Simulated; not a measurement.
# F on GdZn (100), part 3 of 4

Aim: for GdZn, cut and relax a (100) slab, then find where and how strongly F adsorbs.

DFT PBE+U, scalar-relativistic, plane waves, PAW. Earlier steps stand in the parts before.

## 6. Start: F, top (Gd)

File input.yaml:

```yaml
crystal:
  lattice:
    - [3.6115010093, 0.0, 0.0]
    - [0.0, 3.6115010093, 0.0]
    - [0.0, 0.0, 24.417251514]
  atoms:
    - { symbol: Zn, position: [0.5, 0.5, 0.3481145286] }
    - { symbol: Gd, position: [0.0, 0.0, 0.4220684093], spin: 8.02 }
    - { symbol: Zn, position: [0.5, 0.5, 0.499003667] }
    - { symbol: Gd, position: [0.0, 0.0, 0.5671781336], spin: 8.07 }
    - { symbol: F, position: [0.0, 0.0, 0.6712029457], spin: 1.0 }
basis:
  ecutwfc: 420
kpoints:
  mp_grid: { grid: [7, 7, 1] }
hamiltonian:
  xc: pbe
  hubbard: { sites: [{ species: Gd, l: f, u_eff: 6.0 }] }
scf:
  occupations: { method: gaussian, width: 0.1 }
  lower_state_search: "off"
output:
  forces: true
  eigenvalues: true
  populations: true
  write_density: true
  write_potential: true
  elf: true
  volumetric_format: npy
magnetization:
  spin_polarized: true
relax:
  adjacent_minimum: "off"
  f_tol: 0.03
  max_steps: 70
  constraints: [{ sites: [0, 1] }]
efield:
  axis: 3
  dipole_correction: true
  ramp_width: 0.04
```

The run is started by

```sh
> dft run input.yaml --threads 4 --pin off --max-ram 10240MiB --backend cpu --events-out ev --progress --plain --runs-dir out
```

Output:

```text
Warning: RAYON_NUM_THREADS=4 ignored (pool sized by the plan → 4); use --threads N
Zn: projections on atomic orbitals take those of the free atom [Ar] 3d10 4s2, of charge +0.00 (hamiltonian.pseudopotentials.projection_atoms); the dataset's partial waves leave at most 6.8e-7 of an orbital's norm unspanned inside its sphere
Gd: projections on atomic orbitals take those of the free atom [Kr 4d10] 4f7 5s2 5p6 5d1 6s2, of charge +0.00 (hamiltonian.pseudopotentials.projection_atoms); the dataset's partial waves leave at most 2.5e-4 of an orbital's norm unspanned inside its sphere
F: projections on atomic orbitals take those of the free atom [He] 2s2 2p5, of charge +0.00 (hamiltonian.pseudopotentials.projection_atoms); the dataset's partial waves leave at most 1.6e-8 of an orbital's norm unspanned inside its sphere
Engine: dft, x86_64-unknown-linux-gnu
Pseudopotentials: kind: paw
Pseudopotential: Zn, paw, valence charge 12, recommended cutoff 420 eV (normal), Zn.paw
Pseudopotential: Gd, paw, valence charge 18, recommended cutoff 420 eV (normal), Gd.paw
Pseudopotential: F, paw, valence charge 7, recommended cutoff 420 eV (normal), F.paw
Functional definition: PBE
  parameter kappa = 0.804
  parameter beta = 0.06672455060314922
  exchange = pbe_x(kappa = kappa, mu = beta*pi^2/3)
  correlation = pbe_c(beta = beta)
Crystal: 5 atoms, lattice volume = 318.473 Å³
Basis set: ecut = 420 eV, 6169 PW (Γ), exchange–correlation on 50×50×360 points (8 copies of the dense FFT grid, shifted against one another)
Bands: 51, of which v1, the nominal top of the filled ones, is band 34 counted from 1 (33 counted from 0)
Symmetry: 8 space group operations
k-points: 10 of 49
Non-local potential: Zn, projectors of the file, l = 0: 2, l = 1: 2, l = 2: 3, l = 3: 1
Non-local potential: Gd, projectors of the file, l = 0: 3, l = 1: 2, l = 2: 2, l = 3: 3
Non-local potential: F, projectors of the file, l = 0: 2, l = 1: 2, l = 2: 1
PAW form: soft (Blöchl's): semilocal exchange-correlation on the pseudo side does not see the compensation charge
PAW one-centre angular grid: Zn, 590 points (default); XC on 64 Gauss nodes
PAW one-centre angular grid: Gd, 590 points (default); XC on 64 Gauss nodes
PAW one-centre angular grid: F, 110 points (default); XC on 64 Gauss nodes
Initial density: superposition of atomic densities (neutral atoms: chi_scale 0, normalization atom)
Starting moments: Σ|m| = 17.09 μB on 3 of 5 sites
Initial wavefunctions: pseudopotential atomic-orbital guess
Functional: x = pbe(κ = 0.804, μ = 0.2195149727645171), c = pbe(β = 0.06672455060314922)
SCF iter   1: F=—  HF=-26107.928789 eV  |F-HF|=—  |Δ(HF+E_count)|=         —  Δρ=1.28e-1 (↑9.58e-2 ↓1.28e-1)  dr2=1.64e1  dr2_m=3.54e1  M=16.248 μB ∫|m|=16.356 μB  β_m=0.30  ethr=3.10e-3  p=0.000 e·Å  D=1.01e-7 V/Å  ΔV_dip=-0.00 eV  dr2_dipole=5.30e0  V_vac-E_F(+/−)=5.70/5.70 eV  ⟨swp⟩=9.3  Hψ=4790  notcnv=0
efield: sawtooth ramp at fractional position 0.9897 (placed from the atoms, in the widest stretch of the axis that holds none; the zero of the levels goes with the place), width 0.0400; the density the first Hamiltonian is built on has a dipole p = 0.000 e·Å; the dipole correction subtracts the counter field D = 1.01e-7 V/Å, which shifts the + side's vacuum level by -0.00 eV against the − side's; the planar-averaged density in the ramp window peaks in size at 3.7e-6 e/Å³
preconditioner: auto → none  [metal: Δε(μ)=0.028 eV  Ē_g=11.926 eV  σ=0.100 eV  W_gap=0.16  n_scr=52 (ndim 8)  ℏωp=16.4 eV  f_vac=0.584  D(μ)=5.15/eV (n_scr^D=12)  sad-step TF]
SCF iter   2: F=—  HF=-26108.715960 eV  |F-HF|=—  |Δ(HF+E_count)|=   7.87e-1  Δρ=8.85e-2 (↑7.29e-2 ↓8.85e-2)  dr2=9.75e0  dr2_m=1.88e1  M=15.992 μB ∫|m|=16.096 μB  β_m=0.30  ethr=3.10e-3  p=-0.000 e·Å  D=-4.26e-7 V/Å  ΔV_dip=0.00 eV  dr2_dipole=4.83e0  V_vac-E_F(+/−)=5.79/5.79 eV  ⟨swp⟩=2.8  Hψ=2334  notcnv=0  defer=54  κ⁻¹=1.0e0(r=1)
[... 34 lines left out ...]
SCF converged after 10 iterations
Stability not checked: this state was not tested for a lower state beside it, because the mixer in use, unlike msr1, does not test its closes by its own steps (another_mixer; see scf.mixing.algorithm and scf.lower_state_search)
Magnetization: 14.8440 μB (40.9220 up, 26.0780 down)
Absolute magnetization: 14.9587 μB (∫|ρ↑−ρ↓|, with the PAW one-centre terms)
Spin contamination: 0.0383 ħ² per cell (⟨S²⟩ above its minimum at these occupations)
Per-site moments (μB) at R_I (Å): [(0.021016420483552314, 1.290156293386498), (7.245308807312707, 1.290156293386498), (-0.0060838496963200915, 1.2865275716356903), (6.71485669094372, 0.8182148694805962), (-0.02392587672286886, 0.8182148694805962)]
Free energy (F): -26111.944583 eV
Harris-Foulkes:  -26111.944583 eV  (|F-HF|=1.72e-9)
Internal energy: -26111.933832 eV  (E = F + TS)
E sigma→0 (E₀):  -26111.939207 eV
Entropy (-TS):   -0.010750 eV (-2.150 meV/atom)
Fermi energy:    -0.046101 eV
Dipole field:    D = -0.130710 V/Å  (p = -0.230049 e·Å, saw-weighted, corrected)
Work function:   Φ+ = 7.1358 eV   Φ− = 3.9442 eV
Levels:          The Fermi level and band energies are counted from a zero that moves with the ramp; work functions are not
--- Per-component energies (eV) ---
  E_band       = -783.110618
  E_kinetic    = 1274.392367
  E_local      = -63625.385175  (includes V_loc(G=0)·N_el)
  E_nonlocal   = 1863.855000
  E_hartree    = 30756.190038
  E_xc         = -821.273864
  E_vxc        = -712.150899  (∫ρ·V_xc dr)
  E_hubbard    = 0.160167  (on-site DFT+U / exact-exchange correction)
  E_vhub       = -41.793772  (the Hubbard potential's part of the band-sum identity)
  E_paw        = -16743.317241  (= ΣΔE_a)
  E_vpaw       = -1049.536047  (= ΣTr[D̂ρ^β])
  E_aug_tail   = 0.001357  (compensation charges beyond the density's cutoff)
  E_efield     = 0.015035  (sawtooth field / dipole correction)
  E_vefield    = -4.874935  (∫n·V_field dr)
  E_ewald      = 21183.428483
  E_smearing   = -0.010750  (= −TS)
  E_closure    = 0.000000  (closes the sum)
  Σ components = -26111.944583   (vs F -26111.944583, Δ=0.00e0)
--- Forces (eV/Å), atoms counted from 1 ---
  atom   1  Zn     0.00000000     0.00000000     0.14942042
  atom   2  Gd    -0.00000000     0.00000000    -0.14777847
  atom   3  Zn     0.00000000     0.00000000    -0.00220940
  atom   4  Gd     0.00000000     0.00000000    -0.00146529
  atom   5  F      0.00000000     0.00000000     0.00199433
  max |Σ_I F_I| component: 3.84e-5 eV/Å
--- Band table (eV; the first three rows and the last of 20) ---
[... 4 lines left out ...]
Occupation matrices written to <dir>
--- Relaxed structure (7 steps of the walk, 6 accepted, 0 SCFs on fresh bases) ---
  F+E_penalty+E_count = -26111.94458259 eV   max|allowed force component| = 2.209e-3 eV/Å
  atoms:
    - { symbol: Zn, position: [0.5, 0.5, 0.34811452860000003] }
    - { symbol: Gd, position: [0.0, 0.0, 0.4220684093] }
    - { symbol: Zn, position: [0.5, 0.5, 0.49821143666618084] }
    - { symbol: Gd, position: [-3.4996294414689854e-35, 0.0, 0.5715395344003793] }
    - { symbol: F, position: [-4.153206070790946e-35, 0.0, 0.6527751803371687] }
--- Löwdin populations: 5 sites ---
  site symbol       q [e]    m [muB]
     0     Zn     11.2995    -0.0397
     1     Gd     18.7540     7.5929
     2     Zn     11.0416    -0.0169
     3     Gd     17.8501     7.2825
     4      F      7.3440    -0.0164
  spilling = 0.010609 (of n_electrons = 67.000000)
```

Wall time 54 s (4 threads of Intel Xeon Platinum 8488C (Sapphire Rapids), shared host); peak memory 0.97 GiB.

The steps of the relaxation:

| step | E - E(step 1) (eV/cell) | largest force component (eV/Å) |
| --- | --- | --- |
| 1 | 0.0000 | 4.1843 |
| 2 | -1.4471 | 2.7698 |
| 3 | -1.3848 | 5.0138 |
| 4 | -1.6993 | 0.2474 |
| 5 | -1.7188 | 0.0595 |
| 6 | -1.7221 | 0.0312 |
| 7 | -1.7222 | 0.0022 |

Step 1 is the start. Step 3 was tried and not accepted.

This gives work function 7.14 eV (top face), 3.94 eV (bottom face); dipole along +c -0.230 e·Å per cell.

Plane-averaged electrostatic potential energy of an electron across the slab, counted from the Fermi level:

(z (Å), V (eV)): (2.71, 3.94), (2.98, 3.94), (3.53, 3.94), (3.80, 3.94), (4.34, 3.94), (4.61, 3.94), (5.15, 3.94), (5.43, 3.93), (5.70, 3.92), (6.24, 3.86), (6.51, 3.79), (7.05, 3.36), (7.33, 2.82), (7.87, -0.81), (8.14, -3.43), (8.41, -5.10), (8.95, -4.29), (9.22, -3.32), (9.77, -7.59), (10.04, -10.03), (10.58, -9.82), (10.85, -7.19), (11.12, -3.93), (11.67, -3.63), (11.94, -5.03), (12.48, -4.81), (12.75, -3.53), (13.29, -5.94), (13.57, -8.96), (13.84, -10.81), (14.38, -8.82), (14.65, -5.25), (15.19, 1.64), (15.46, 1.64), (16.01, 1.15), (16.28, 3.01), (16.55, 5.71), (17.09, 7.00), (17.36, 7.09), (17.91, 7.13), (18.18, 7.13), (18.72, 7.14), (18.99, 7.14), (19.26, 7.14), (19.81, 7.14), (20.08, 7.14), (20.62, 7.14), (20.89, 7.14), (21.43, 7.14), (21.70, 7.14)

Site by site:

```
atom  moment in the atom's sphere (μB)  Löwdin electrons
 Zn1                              0.02             11.30
 Gd2                              7.25             18.75
 Zn3                             -0.01             11.04
 Gd4                              6.71             17.85
  F5                             -0.02              7.34
```

The Löwdin counts miss 0.71 of the 67 electrons, which the atomic orbitals do not span, so they are no charges.

Density in a lattice plane of the grid's cell (edges 3.61 and 24.42 Å, at 0.000 of the third edge), which holds Gd and F.

Ten even steps from ' ' (0.00 e/Å³) to '@' (13.56 e/Å³):
```
            
            
            
            
            
            
@@..      ..
::          
==..      ..
            
::          
==..      ..
            
            
            
            
            
            
            
            
```
Columns run along the first of these edges and rows up along the second, over one cell in 6 and 20 even steps from the bottom left corner. Atoms in the plane (fractional): Gd at (0.00, 0.42), Gd at (1.00, 0.57), F at (1.00, 0.65).

ELF in the same plane.

Ten even steps from '0' (0.00) to '9' (0.84):
```
000000
000000
000000
000000
000000
530003
593039
861016
981318
014541
971317
981218
014441
012221
000000
000000
000000
000000
000000
000000
```
Columns run along the first of these edges and rows up along the second, over one cell in 6 and 20 even steps from the bottom left corner. Atoms in the plane (fractional): Gd at (0.00, 0.42), Gd at (1.00, 0.57), F at (1.00, 0.65).

Both are smooth fields of the valence electrons: close to the nuclei they are not physical.

Spin density (up less down) in a lattice plane of the grid's cell (edges 3.61 and 24.42 Å, at 0.000 of the third edge), which holds Gd and F.

Values in e/Å³, 12 rows by 6 columns:
```
 0.00  0.00  0.00  0.00  0.00  0.00
 0.00  0.00  0.00  0.00  0.00  0.00
 0.00  0.00  0.00  0.00  0.00  0.00
-0.02  0.00  0.00  0.00  0.00  0.00
10.09  1.44  0.04  0.02  0.04  1.44
 0.01  0.01  0.00  0.00  0.00  0.01
13.84  2.09  0.06  0.03  0.06  2.09
 0.01  0.00  0.00  0.00  0.00  0.00
 0.00  0.00  0.00  0.00  0.00  0.00
 0.00  0.00  0.00  0.00  0.00  0.00
 0.00  0.00  0.00  0.00  0.00  0.00
 0.00  0.00  0.00  0.00  0.00  0.00
```
Columns run along the first of these edges and rows up along the second, over one cell in 6 and 12 even steps from the bottom left corner. Atoms in the plane (fractional): Gd at (0.00, 0.42), Gd at (1.00, 0.57), F at (1.00, 0.65).

The highest ELF values outside the cores: 0.84 beside F, off the lines to its neighbours, 0.5 Å from F; 0.65 outside the outer layer, 1.9 Å from Zn; 0.49 between the atoms, 1.8 Å from Zn.

(Continued in part 4 of 4.)
